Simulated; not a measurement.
# LiOs: from a guess to a relaxed structure, part 3 of 3

Where does this trial cell of LiOs go when cell and atoms are let free?

DFT PBE, scalar-relativistic, plane waves, PAW. Earlier steps stand in the parts before.

### Step 7. Changed: mp_grid.grid [5, 9, 5], xc r2scan, scf.algorithm density_mixing, ecutwfc left out

input.yaml

```yaml
crystal:
  lattice:
    - [4.5880665135, 0.0, 0.0]
    - [0.0, 2.4598341313, 0.0]
    - [0.0, 0.0, 5.3305488605]
  atoms:
    - { symbol: Li, position: [0.75, 0.0, 0.3900199809] }
    - { symbol: Li, position: [0.25, 0.0, 0.6099800191] }
    - { symbol: Os, position: [0.75, 0.0, 0.8978806385] }
    - { symbol: Os, position: [0.25, 0.0, 0.1021193615] }
kpoints:
  mp_grid: { grid: [5, 9, 5] }
hamiltonian:
  xc: r2scan
scf:
  occupations: { method: gaussian, width: 0.1 }
  algorithm: density_mixing
output:
  forces: true
  eigenvalues: true
  stress: true
```

Launch:

```sh
$ dft run input.yaml --threads 1 --pin off --max-ram 2048MiB --backend cpu --events-out ev --progress --plain --runs-dir out
```

What it wrote, shortened:

```text
Warning: RAYON_NUM_THREADS=1 ignored (pool sized by the plan → 1); use --threads N
[...]
Pseudopotentials: kind: paw
Pseudopotential: Li, paw, valence charge 3, recommended cutoff 500 eV (meta_gga), Li.paw
Pseudopotential: Os, paw, valence charge 16, recommended cutoff 500 eV (meta_gga), Os.paw
Functional definition: r2SCAN
[...]
Crystal: 4 atoms, lattice volume = 60.160 Å³
[...]
  atom   1  Li     0.00000000     0.00000000     0.00204870
  atom   2  Li     0.00000000     0.00000000    -0.00204870
  atom   3  Os     0.00000000     0.00000000     0.20124037
  atom   4  Os     0.00000000     0.00000000    -0.20124037
[...]
--- Stress (GPa, compression-positive) ---
       -2.228990       0.000000       0.000000
        0.000000      -5.507169       0.000000
        0.000000       0.000000      -1.767754
  P = ⅓ Tr σ = -3.1680 GPa (-31.680 kbar)
--- Band table (eV; the first three rows and the last of 45) ---
[... band rows left out ...]
[...]
```

Wall time 8.4 s (1 thread of Arm Neoverse V1, shared host); peak memory 0.45 GiB.

| run | ending | energy change | pressure (GPa) | gap (eV) | force (eV/Å) | cycles | time |
| --- | --- | --- | --- | --- | --- | --- | --- |
| step 6 | converged | - | 0.0 | 0.00 | 0.00 | - | 3.4 min |
| variant | converged | not comparable | -3.2 | 0.00 | 0.20 | 7 | 8.4 s |

After a change of functional the difference of the totals has no physical meaning; the pressure goes from 0.0 to -3.2 GPa and the largest force goes from 0.00 to 0.20 eV/Å. The k-point mesh and cutoff changed too.

### Step 8. Results

The summary covers parts 1 to 3. Changes of volume or cell count from the first structure of part 1.

| quantity | value |
| --- | --- |
| symmetry at the end (tolerance 0.05 Å) | space group Pmma (No. 51) |
| conventional cell | a = 4.588 Å, b = 2.460 Å, c = 5.331 Å, α = 90.00°, β = 90.00°, γ = 90.00° |
| volume | 15.04 Å³/atom |
| energy over the elements | +0.45 eV/atom |
| gap on the mesh | none (metal) |

In words: The space group Pmma (No. 51) is kept, and the volume per atom shrinks by 51.2 % from the first guess. The formation energy is positive, so the separate elements lie lower. No finished test with a distortion of lower symmetry is shown, so the end may be a saddle point. Spin-orbit coupling is left out for Os. Other magnetic orders were not searched.
